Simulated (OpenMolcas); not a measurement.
# Fe⁴⁺ among point charges: CASSCF and CASPT2 levels and susceptibility, part 2 of 2

How does a field of 3 point charges split the states of Fe⁴⁺, and what χT follows?

OpenMolcas 26.06; ANO-RCC-VTZP, DKH2, active space 4 electrons in 5 orbitals (3d), orbitals: per spin and parity. Surroundings: 3 point charges of -1.5 e arranged as a planar triangle (D3h), 1.88 Å from the ion. Earlier steps stand in the parts before.

## 7. CASPT2: IPEA 0.25, imaginary shift 0.1 (closed shells correlated: 3s 3p)

a.inp reads:

```
>>> COPY JOB001 $Project.JobIph
&CASPT2
Multistate=5 1 2 3 4 5
NoMult
Frozen=5
IPEA=0.25
Imaginary=0.1
MaxIter=60
WThr=0.0 0.3 0.05
PrWF=0.5
NoMix
>>> COPY JOB002 $Project.JobIph
&CASPT2
Multistate=45 1 2 3 4 5 6 7 8 9 10 11 12 13 14 15 16 17 18 19 20 21 22
23 24 25 26 27 28 29 30 31 32 33 34 35 36 37 38 39 40 41 42 43 44 45
NoMult
Frozen=5
IPEA=0.25
Imaginary=0.1
MaxIter=60
WThr=0.0 0.3 0.05
PrWF=0.5
NoMix
>>> COPY JOB003 $Project.JobIph
&CASPT2
Multistate=50 1 2 3 4 5 6 7 8 9 10 11 12 13 14 15 16 17 18 19 20 21 22
23 24 25 26 27 28 29 30 31 32 33 34 35 36 37 38 39 40 41 42 43 44 45 46
47 48 49 50
NoMult
Frozen=5
IPEA=0.25
Imaginary=0.1
MaxIter=60
WThr=0.0 0.3 0.05
PrWF=0.5
NoMix
```

On the command line:

```
$ OMP_NUM_THREADS=1 MOLCAS_MEM=1689 MOLCAS_PROJECT=a pymolcas a.inp > a.log
```

Output:

```text
Orbital specifications:
      -----------------------

      Symmetry species                           1
                                                 a
      Frozen orbitals                            5
      Inactive orbitals                          4
      Active orbitals                            5
      Secondary orbitals                        45
      Deleted orbitals                           0
      Number of basis functions                 59
Type of calculation                        SS-CASPT2
      Fock operator                              state-specific
      IPEA shift                                 0.25
      Real shift                                 0.00
      Imaginary shift                            0.10
      The input orbitals will be transformed to quasi-canonical
Reference energy:       -1272.5824806585
      E2 (Non-variational):      -0.3321426992
      Shift correction:          -0.0000498992
      E2 (Variational):          -0.3321925984
      Total energy:           -1272.9146732568
      Residual norm:              0.0000009784
      Reference weight:           0.96408
      Contributions to the CASPT2 correlation energy
      Active & Virtual Only:         -0.0408940627
      One Inactive Excited:          -0.1696973323
      Two Inactive Excited:          -0.1215513042
Reference energy:       -1272.5824806565
      E2 (Non-variational):      -0.3321784205
      Shift correction:          -0.0000499473
      E2 (Variational):          -0.3322283678
      Total energy:           -1272.9147090243
      Residual norm:              0.0000009788
      Reference weight:           0.96406
      Contributions to the CASPT2 correlation energy
      Active & Virtual Only:         -0.0408940620
      One Inactive Excited:          -0.1697484099
      Two Inactive Excited:          -0.1215359486
::    CASPT2 Root  1     Total energy:  -1272.91467326
::    CASPT2 Root  2     Total energy:  -1272.91470902
::    CASPT2 Root  3     Total energy:  -1272.89260878
::    CASPT2 Root  4     Total energy:  -1272.89260879
::    CASPT2 Root  5     Total energy:  -1272.88808734
Orbital specifications:
      -----------------------

      Symmetry species                           1
                                                 a
      Frozen orbitals                            5
      Inactive orbitals                          4
      Active orbitals                            5
      Secondary orbitals                        45
      Deleted orbitals                           0
      Number of basis functions                 59
Type of calculation                        SS-CASPT2
      Fock operator                              state-specific
      IPEA shift                                 0.25
      Real shift                                 0.00
      Imaginary shift                            0.10
      The input orbitals will be transformed to quasi-canonical
Reference energy:       -1272.4547346349
      E2 (Non-variational):      -0.3399038578
      Shift correction:          -0.0000529859
      E2 (Variational):          -0.3399568437
      Total energy:           -1272.7946914786
      Residual norm:              0.0000005122
      Reference weight:           0.96291
      Contributions to the CASPT2 correlation energy
      Active & Virtual Only:         -0.0442796018
      One Inactive Excited:          -0.1789118938
      Two Inactive Excited:          -0.1167123623
Reference energy:       -1272.4547346331
      E2 (Non-variational):      -0.3399233278
      Shift correction:          -0.0000530767
      E2 (Variational):          -0.3399764045
      Total energy:           -1272.7947110376
      Residual norm:              0.0000005164
      Reference weight:           0.96290
      Contributions to the CASPT2 correlation energy
      Active & Virtual Only:         -0.0443372934
      One Inactive Excited:          -0.1788821718
      Two Inactive Excited:          -0.1167038626
::    CASPT2 Root  1     Total energy:  -1272.79469148
::    CASPT2 Root  2     Total energy:  -1272.79471104
::    CASPT2 Root  3     Total energy:  -1272.79606424
::    CASPT2 Root  4     Total energy:  -1272.79606436
::    CASPT2 Root  5     Total energy:  -1272.79561870
::    CASPT2 Root  6     Total energy:  -1272.79568573
::    CASPT2 Root  7     Total energy:  -1272.79568110
::    CASPT2 Root  8     Total energy:  -1272.79289098
::    CASPT2 Root  9     Total energy:  -1272.79290408
::    CASPT2 Root 10     Total energy:  -1272.77844384
::    CASPT2 Root 11     Total energy:  -1272.77844126
::    CASPT2 Root 12     Total energy:  -1272.78834040
::    CASPT2 Root 13     Total energy:  -1272.78717081
::    CASPT2 Root 14     Total energy:  -1272.78717098
::    CASPT2 Root 15     Total energy:  -1272.78438602
::    CASPT2 Root 16     Total energy:  -1272.78436706
::    CASPT2 Root 17     Total energy:  -1272.78153240
::    CASPT2 Root 18     Total energy:  -1272.78162957
::    CASPT2 Root 19     Total energy:  -1272.77386146
::    CASPT2 Root 20     Total energy:  -1272.77354175
::    CASPT2 Root 21     Total energy:  -1272.77354156
::    CASPT2 Root 22     Total energy:  -1272.76855759
::    CASPT2 Root 23     Total energy:  -1272.76721655
::    CASPT2 Root 24     Total energy:  -1272.76721647
::    CASPT2 Root 25     Total energy:  -1272.76295028
::    CASPT2 Root 26     Total energy:  -1272.76309689
::    CASPT2 Root 27     Total energy:  -1272.76036322
::    CASPT2 Root 28     Total energy:  -1272.76059624
::    CASPT2 Root 29     Total energy:  -1272.75754189
::    CASPT2 Root 30     Total energy:  -1272.75752378
Orbital specifications:
      -----------------------

      Symmetry species                           1
                                                 a
      Frozen orbitals                            5
      Inactive orbitals                          4
      Active orbitals                            5
      Secondary orbitals                        45
      Deleted orbitals                           0
      Number of basis functions                 59
Type of calculation                        SS-CASPT2
      Fock operator                              state-specific
      IPEA shift                                 0.25
      Real shift                                 0.00
      Imaginary shift                            0.10
      The input orbitals will be transformed to quasi-canonical
Reference energy:       -1272.3995817675
      E2 (Non-variational):      -0.3430906569
      Shift correction:          -0.0000537364
      E2 (Variational):          -0.3431443933
      Total energy:           -1272.7427261608
      Residual norm:              0.0000003681
      Reference weight:           0.96256
      Contributions to the CASPT2 correlation energy
      Active & Virtual Only:         -0.0451532623
      One Inactive Excited:          -0.1852729443
      Two Inactive Excited:          -0.1126644503
Reference energy:       -1272.3985607312
      E2 (Non-variational):      -0.3434850065
      Shift correction:          -0.0000537549
      E2 (Variational):          -0.3435387614
      Total energy:           -1272.7420994926
      Residual norm:              0.0000003642
      Reference weight:           0.96248
      Contributions to the CASPT2 correlation energy
      Active & Virtual Only:         -0.0451418394
      One Inactive Excited:          -0.1854588701
      Two Inactive Excited:          -0.1128842970
::    CASPT2 Root  1     Total energy:  -1272.74272616
::    CASPT2 Root  2     Total energy:  -1272.74209949
::    CASPT2 Root  3     Total energy:  -1272.74209995
::    CASPT2 Root  4     Total energy:  -1272.73901982
::    CASPT2 Root  5     Total energy:  -1272.73911566
::    CASPT2 Root  6     Total energy:  -1272.73899612
::    CASPT2 Root  7     Total energy:  -1272.73898027
::    CASPT2 Root  8     Total energy:  -1272.73772227
::    CASPT2 Root  9     Total energy:  -1272.73777986
::    CASPT2 Root 10     Total energy:  -1272.72289719
::    CASPT2 Root 11     Total energy:  -1272.72289321
::    CASPT2 Root 12     Total energy:  -1272.73435185
::    CASPT2 Root 13     Total energy:  -1272.73434586
::    CASPT2 Root 14     Total energy:  -1272.72135048
::    CASPT2 Root 15     Total energy:  -1272.72141668
::    CASPT2 Root 16     Total energy:  -1272.73133825
::    CASPT2 Root 17     Total energy:  -1272.73120462
::    CASPT2 Root 18     Total energy:  -1272.73287913
::    CASPT2 Root 19     Total energy:  -1272.71664138
::    CASPT2 Root 20     Total energy:  -1272.71692873
::    CASPT2 Root 21     Total energy:  -1272.73215174
::    CASPT2 Root 22     Total energy:  -1272.73215119
::    CASPT2 Root 23     Total energy:  -1272.71941663
::    CASPT2 Root 24     Total energy:  -1272.69118246
::    CASPT2 Root 25     Total energy:  -1272.69118227
::    CASPT2 Root 26     Total energy:  -1272.69273132
::    CASPT2 Root 27     Total energy:  -1272.69031496
::    CASPT2 Root 28     Total energy:  -1272.69053784
::    CASPT2 Root 29     Total energy:  -1272.67185560
::    CASPT2 Root 30     Total energy:  -1272.66461710
```

This run: 22 s of run time, 1 thread, shared host.

SS-CASPT2: lowest energy less the reference's lowest, -0.3322 hartree; reference weights 0.952 to 0.964.

States without spin-orbit coupling:

```
state  degeneracy  E (cm-1)  free-ion L (%)
   5E           2         0         D (100)
   5E           2      4847         D (100)
  5A1           1      5839         D (100)
   3E           2     26036          H (90)
  3A1           1     26119          H (87)
  3A2           1     26120          H (87)
  3A2           1     26133          H (92)
   3E           2     26335          H (89)
   3E           2     26731          H (84)
  3A2           1     27731          P (92)
   3E           2     27987          P (66)
  3A1           1     28599          F (92)
  3A2           1     28603          F (92)
   3E           2     29214          F (91)
   3E           2     29903         H (100)
  3A2           1     30909          F (87)
   3E           2     30979          F (64)
  3A1           1     32073          G (91)
   3E           2     32367          G (90)
   3E           2     33287          G (87)
   3E           2     33845          G (84)
  3A2           1     34490          G (83)
  3A1           1     34494          G (83)
  1A1           1     37742          I (97)
```

With spin-orbit coupling:

```json
{"E (cm-1)": "0", "Degeneracy": "1", "Label": "A1", "2S+1": "5", "g": ""}
{"E (cm-1)": "1", "Degeneracy": "1", "Label": "A2", "2S+1": "5", "g": ""}
{"E (cm-1)": "280", "Degeneracy": "2", "Label": "E", "2S+1": "5", "g": ""}
{"E (cm-1)": "570", "Degeneracy": "2", "Label": "E", "2S+1": "5", "g": "0.00 0.00 4.01"}
{"E (cm-1)": "850", "Degeneracy": "2", "Label": "", "2S+1": "5", "g": "0.00 0.00 8.01"}
{"E (cm-1)": "1140", "Degeneracy": "2", "Label": "E", "2S+1": "5", "g": "0.00 0.00 12.01"}
{"E (cm-1)": "5030", "Degeneracy": "2", "Label": "E", "2S+1": "5", "g": "0.00 0.00 5.37"}
{"E (cm-1)": "5040", "Degeneracy": "1", "Label": "A1", "2S+1": "5", "g": ""}
{"E (cm-1)": "5320", "Degeneracy": "1", "Label": "A2", "2S+1": "5", "g": ""}
{"E (cm-1)": "5350", "Degeneracy": "2", "Label": "E", "2S+1": "5", "g": "0.00 0.00 2.74"}
{"E (cm-1)": "5470", "Degeneracy": "2", "Label": "E", "2S+1": "5", "g": "0.00 0.00 6.21"}
{"E (cm-1)": "5720", "Degeneracy": "2", "Label": "", "2S+1": "5", "g": "0.00 0.00 10.00"}
{"E (cm-1)": "6540", "Degeneracy": "2", "Label": "E", "2S+1": "5", "g": "0.00 0.00 7.79"}
{"E (cm-1)": "6630", "Degeneracy": "2", "Label": "E", "2S+1": "5", "g": "0.00 0.00 3.89"}
{"E (cm-1)": "6660", "Degeneracy": "1", "Label": "A1", "2S+1": "5", "g": ""}
{"E (cm-1)": "26120", "Degeneracy": "1", "Label": "A1", "2S+1": "3", "g": ""}
{"E (cm-1)": "26190", "Degeneracy": "2", "Label": "E", "2S+1": "3", "g": "0.00 0.00 2.12"}
{"E (cm-1)": "26280", "Degeneracy": "2", "Label": "E", "2S+1": "3", "g": "0.00 0.00 1.72"}
{"E (cm-1)": "26390", "Degeneracy": "1", "Label": "A2", "2S+1": "3", "g": ""}
{"E (cm-1)": "26600", "Degeneracy": "2", "Label": "E", "2S+1": "3", "g": "0.00 0.00 1.56"}
{"E (cm-1)": "26650", "Degeneracy": "1", "Label": "A2", "2S+1": "3", "g": ""}
{"E (cm-1)": "26650", "Degeneracy": "1", "Label": "A1", "2S+1": "3", "g": ""}
{"E (cm-1)": "26660", "Degeneracy": "2", "Label": "E", "2S+1": "3", "g": "0.00 0.00 5.21"}
{"E (cm-1)": "26790", "Degeneracy": "1", "Label": "A1", "2S+1": "3", "g": ""}
```

Powder χT (cm³ K/mol): 0.50 at 2 K, 0.52 at 5 K, 0.55 at 10 K, 0.59 at 20 K, 0.74 at 50 K, 0.96 at 100 K, 1.15 at 150 K, 1.32 at 200 K, 1.47 at 250 K, 1.61 at 300 K.

## 8. The methods side by side

A. CASSCF
B. SS-CASPT2, IPEA 0.25, imaginary shift 0.1 (closed shells correlated: 3s 3p)

```
method  ground state  first state of that spin (cm-1)  first gap with spin-orbit (cm-1)  χT at 300 K
     A            5E                          5E 4777                               0.5         1.61
     B            5E                          5E 4847                               0.6         1.61
```

## 9. Outcome

This closing draws on all 2 parts.

```
                                            quantity                                                                        value
                                              method  SS-CASPT2, IPEA 0.25, imaginary shift 0.1 (closed shells correlated: 3s 3p)
                              spin-free ground state                                               5E, 2-fold in its orbital part
first state of the same spin within the active space                                                              5E at 4850 cm⁻¹
                                        lowest level                                                                    1-fold A1
                                          next level                                                                     0.6 cm⁻¹
                                         χT at 300 K                                                               1.61 cm³ K/mol
                           effective moment at 300 K                                                                      3.59 μB
```

Cost by method:

```
                                              method  time of its own steps  time with the reference
                                           A. CASSCF                   24 s                     24 s
B. SS-CASPT2, IPEA 0.25, imaginary shift 0.1, +3s 3p                   22 s                     46 s
```

Times are of one thread on a shared host.

In words: The spin-free ground state (5E) comes to 100 % from free-ion D terms and keeps the highest spin of the shell. χT at 300 K is 1.61, against 3.01 cm³ K/mol for the spin alone, so spin-orbit coupling lowers it. An active space of the d shell alone favours high spin; real ions in strong fields can be low spin. CASPT2 does not keep the components of a term degenerate, and the means are used. The field of point charges can differ much from that of real complexes. With metal d orbitals alone active, the gaps between spin states are rough; where two lie within a few thousand cm-1, their order is open. Point charges carry no covalency, so the field is a model and not that of real ligands.

Of two timed runs behind this, the shorter took 22 s of wall time and the longer 24 s, on one thread (processor not recorded).
